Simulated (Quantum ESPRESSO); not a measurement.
# HfIr2 (P-3m1) in Quantum ESPRESSO: reference runs

How does HfIr2 come out in PBE? The cell is run as given.

Everything below comes from runs of Quantum ESPRESSO 7.5. Logs are shortened: lines on timing, memory, paths and dates and some standing lists are left out, and cuts for length are marked.

## (1) The structure

Symmetry: P-3m1, No. 164, trigonal system. Conventional cell: a = 3.182 Å, b = 3.182 Å, c = 5.372 Å, α = 90.00°, β = 90.00°, γ = 120.00°. Hf (site symmetry -3m) has 6 Ir at 2.25 Å as nearest neighbours. Ir (site symmetry 3m) has 3 Hf at 2.25 Å as nearest neighbours.

The cell was built by a generator and needn't be a form met in nature.

## (2) Single point, PBE

Contents of pw.in:

```
&CONTROL
  calculation = 'scf'
  prefix = 'pwscf'
  outdir = './tmp'
  pseudo_dir = './pseudo'
  tprnfor = .true.
  tstress = .true.
  disk_io = 'nowf'
/
&SYSTEM
  ibrav = 0
  nat = 3
  ntyp = 2
  ecutwfc = 60
  ecutrho = 440
  nbnd = 30
  occupations = 'smearing'
  smearing = 'fd'
  degauss = 0.00367493
/
&ELECTRONS
  conv_thr = 6d-10
  electron_maxstep = 120
  mixing_beta = 0.5
/
ATOMIC_SPECIES
Hf   178.4900 Hf-sp.oncvpsp.upf
Ir   192.2170 Ir_pbe_v1.2.uspp.F.UPF
CELL_PARAMETERS angstrom
   3.1823264900    0.0000000000    0.0000000000
  -1.5911632500    2.7559755800    0.0000000000
   0.0000000000    0.0000000000    5.3723917600
ATOMIC_POSITIONS crystal
Hf     0.0000000000    0.0000000000    0.0000000000
Ir     0.6666666700    0.3333333300    0.7570988500
Ir     0.3333333300    0.6666666700    0.2429011500
K_POINTS automatic
10 10 5 0 0 0
```

Potentials or basis: SSSP 1.3 efficiency PBE.

Launch:

```
OMP_NUM_THREADS=1 pw.x -in pw.in > pw.out
```

pw.out:

```text
This program is part of the open-source Quantum ESPRESSO suite
     for quantum simulation of materials; please cite
[... 9 lines left out ...]
     --------------------
     sticks:   dense  smooth     PW     G-vecs:    dense   smooth      PW
     Sum        1099     595    169                49513    19965    3171

     Using Slab Decomposition

     bravais-lattice index     =            0
     lattice parameter (alat)  =       6.0137  a.u.
     unit-cell volume          =     317.9687 (a.u.)^3
     number of atoms/cell      =            3
     number of atomic types    =            2
     number of electrons       =        42.00
     number of Kohn-Sham states=           30
     kinetic-energy cutoff     =      60.0000  Ry
     charge density cutoff     =     440.0000  Ry
     scf convergence threshold =      6.0E-10
     mixing beta               =       0.5000
     number of iterations used =            8  plain     mixing
     Exchange-correlation= SLA  PW   PBE  PBE
                           (   1   4   3   4   0   0   0)

     celldm(1)=   6.013726  celldm(2)=   0.000000  celldm(3)=   0.000000
     celldm(4)=   0.000000  celldm(5)=   0.000000  celldm(6)=   0.000000

     crystal axes: (cart. coord. in units of alat)
               a(1) = (   1.000000   0.000000   0.000000 )
               a(2) = (  -0.500000   0.866025   0.000000 )
               a(3) = (   0.000000   0.000000   1.688196 )

     reciprocal axes: (cart. coord. in units 2 pi/alat)
               b(1) = (  1.000000  0.577350 -0.000000 )
               b(2) = (  0.000000  1.154701  0.000000 )
               b(3) = (  0.000000 -0.000000  0.592348 )

     PseudoPot. # 1 for Hf read from file:
     Hf-sp.oncvpsp.upf
     Pseudo is Norm-conserving + core correction, Zval = 12.0
     Generated using ONCVPSP code by D. R. Hamann
     Using radial grid of 1656 points,  8 beta functions with:
                l(1) =   0
                l(2) =   0
                l(3) =   1
                l(4) =   1
                l(5) =   2
                l(6) =   2
                l(7) =   3
                l(8) =   3

     PseudoPot. # 2 for Ir read from file:
     Ir_pbe_v1.2.uspp.F.UPF
     Pseudo is Ultrasoft + core correction, Zval = 15.0
     Generated by new atomic code, or converted to UPF format
     Using radial grid of  983 points,  7 beta functions with:
                l(1) =   0
                l(2) =   0
                l(3) =   1
                l(4) =   1
                l(5) =   1
                l(6) =   2
                l(7) =   2
     Q(r) pseudized with  8 coefficients,  rinner =    1.400   1.400   1.400
                                                       1.400   1.400

     atomic species   valence    mass     pseudopotential
     Hf               12.00   178.49000     Hf( 1.00)
     Ir               15.00   192.21700     Ir( 1.00)

     12 Sym. Ops., with inversion, found

   Cartesian axes

     site n.     atom                  positions (alat units)
         1        Hf     tau(   1) = (   0.0000000   0.0000000   0.0000000  )
         2        Ir     tau(   2) = (   0.5000000   0.2886751   1.2781315  )
         3        Ir     tau(   3) = (  -0.0000000   0.5773503   0.4100648  )

     number of k points=    58  Fermi-Dirac smearing, width (Ry)=  0.0037
                       cart. coord. in units 2pi/alat
        k(    1) = (   0.0000000   0.0000000   0.0000000), wk =   0.0040000
        k(    2) = (   0.0000000   0.0000000   0.1184696), wk =   0.0080000
        k(    3) = (   0.0000000   0.0000000   0.2369393), wk =   0.0080000
        k(    4) = (   0.0000000   0.1154701   0.0000000), wk =   0.0240000
        k(    5) = (   0.0000000   0.1154701   0.1184696), wk =   0.0240000
        k(    6) = (   0.0000000   0.1154701   0.2369393), wk =   0.0240000
[... 50 lines left out ...]
        k(   57) = (  -0.2000000   0.4618802  -0.1184696), wk =   0.0480000
        k(   58) = (  -0.2000000   0.4618802  -0.2369393), wk =   0.0480000

     Dense  grid:    49513 G-vectors     FFT dimensions: (  45,  45,  72)

     Smooth grid:    19965 G-vectors     FFT dimensions: (  30,  30,  54)

     Initial potential from superposition of free atoms

     starting charge      40.9981, renormalised to      42.0000

     negative rho (up, down):  7.389E-01 0.000E+00
     Starting wfcs are   34 randomized atomic wfcs

     Self-consistent Calculation

     iteration #  1     ecut=    60.00 Ry     beta= 0.50
     Davidson diagonalization with overlap
     ethr =  1.00E-02,  avg # of iterations =  3.6

     negative rho (up, down):  6.495E-01 0.000E+00
[... 28 lines left out ...]
     total energy              =    -475.83711667 Ry
     estimated scf accuracy    <       0.00342798 Ry

     iteration #  5     ecut=    60.00 Ry     beta= 0.50
     Davidson diagonalization with overlap
     c_bands:  1 eigenvalues not converged
     c_bands:  1 eigenvalues not converged
     ethr =  8.16E-06,  avg # of iterations =  7.0

     negative rho (up, down):  6.664E-01 0.000E+00

     total energy              =    -475.83770569 Ry
     estimated scf accuracy    <       0.00052391 Ry
[... 46 lines left out ...]
     iteration # 11     ecut=    60.00 Ry     beta= 0.50
     Davidson diagonalization with overlap
     ethr =  2.39E-12,  avg # of iterations =  3.3

     negative rho (up, down):  6.663E-01 0.000E+00

     End of self-consistent calculation

          k = 0.0000 0.0000 0.0000 (  2539 PWs)   bands (ev):

   -39.4790 -27.6375 -27.6264 -27.6053 -27.6053 -27.5858 -27.5858  -8.7510
    -8.4715  -8.4715  12.5962  15.2608  15.8404  15.8404  16.1877  16.2096
    16.2096  18.5516  18.5516  19.9439  20.4916  20.4916  23.2373  27.0150
    27.0150  28.9630  29.7479  29.7479  31.6058  32.6291
[... 94 lines left out ...]
   -39.4482 -27.7710 -27.6854 -27.6579 -27.6526 -27.6156 -27.6060  -8.9053
    -8.6070  -8.5487  13.9690  15.7765  16.4761  16.8801  17.2912  18.2190
    18.9058  19.8372  20.1169  20.2479  20.5021  21.1918  22.1836  24.8767
    25.3061  25.7009  27.9756  29.0328  30.5963  32.6316

          k = 0.0000-0.5774 0.0000 (  2496 PWs)   bands (ev):

   -39.4450 -27.7740 -27.7127 -27.6650 -27.6574 -27.6114 -27.6039  -8.9485
    -8.5936  -8.5574  13.6563  16.6485  16.9690  17.3492  17.5112  18.4749
    18.7979  18.9755  19.5822  20.3951  20.4389  21.2320  23.1441  24.8257
    25.7279  27.1402  27.4921  27.8306  29.8962  30.4779

          k = 0.0000-0.5774 0.1185 (  2490 PWs)   bands (ev):

   -39.4450 -27.7804 -27.7060 -27.6625 -27.6538 -27.6139 -27.6079  -8.9484
    -8.5935  -8.5572  13.7160  16.4139  16.9300  17.2113  17.4990  18.7060
    19.0069  19.2324  19.6271  20.3319  20.5218  20.9369  23.2877  24.7017
    24.7055  26.7319  28.2687  28.5974  29.1766  31.5167

          k = 0.0000-0.5774 0.2369 (  2488 PWs)   bands (ev):

   -39.4450 -27.7897 -27.6910 -27.6578 -27.6552 -27.6186 -27.6121  -8.9482
    -8.5933  -8.5568  13.8202  16.2115  16.6243  17.0365  17.6787  19.0087
    19.3130  19.4954  20.0087  20.2329  20.3329  20.6491  23.0576  24.4786
    24.4879  25.7166  28.6847  28.9069  29.9338  32.3164
[... 276 lines left out ...]
   -39.4449 -27.7635 -27.7223 -27.6897 -27.6401 -27.6357 -27.5737  -8.8645
    -8.6461  -8.5923  14.8192  16.1641  16.6677  17.0729  17.2673  18.2115
    18.3514  18.9210  19.3389  20.2564  20.7072  21.7213  22.9323  23.9791
    26.1238  26.8668  27.8516  29.8327  30.4007  30.9988

     the Fermi energy is    20.7581 ev

!    total energy              =    -475.83786889 Ry
     estimated scf accuracy    <          6.3E-11 Ry
     smearing contrib. (-TS)   =      -0.00092432 Ry
     internal energy E=F+TS    =    -475.83694457 Ry

     The total energy is F=E-TS. E is the sum of the following terms:
     one-electron contribution =     -89.15304231 Ry
     hartree contribution      =      77.33804660 Ry
     xc contribution           =    -130.52888770 Ry
     ewald contribution        =    -333.49306116 Ry

     convergence has been achieved in  11 iterations

     negative rho (up, down):  6.663E-01 0.000E+00

     Forces acting on atoms (cartesian axes, Ry/au):

     atom    1 type  1   force =    -0.00000000    0.00000000    0.00000000
     atom    2 type  2   force =     0.00000000   -0.00000000   -0.52723363
     atom    3 type  2   force =     0.00000000    0.00000000    0.52723363

     Total force =     0.745621     Total SCF correction =     0.000023

     Computing stress (Cartesian axis) and pressure

     negative rho (up, down):  6.663E-01 0.000E+00
          total   stress  (Ry/bohr**3)                   (kbar)     P=      975.59
   0.00639345   0.00000000  -0.00000000          940.51        0.00       -0.00
   0.00000000   0.00639345  -0.00000000            0.00      940.51       -0.00
   0.00000000   0.00000000   0.00710879            0.00        0.00     1045.74

=------------------------------------------------------------------------------=
   JOB DONE.
=------------------------------------------------------------------------------=
```

Run time: 37 s. Hardware: 1 thread of AMD EPYC 9R45 (Zen 5), shared host; peak memory 0.36 GiB.

What came out:

```yaml
Free_energy: -6474.1040 eV
Pressure: 97.6 GPa
Largest_force: 13.556 eV/Å
Band_gap_on_the_k_mesh: none (metal or under the smearing width)
```

Forces on the atoms (eV/Å):
```
Hf    0.000   0.000   0.000
Ir    0.000   0.000 -13.556
Ir    0.000   0.000  13.556
```

Caveat: the pressure on the cell as given is tens of GPa; forces of over 1 eV/Å show positions far from the minimum, so gaps and moduli don't describe the material at rest.
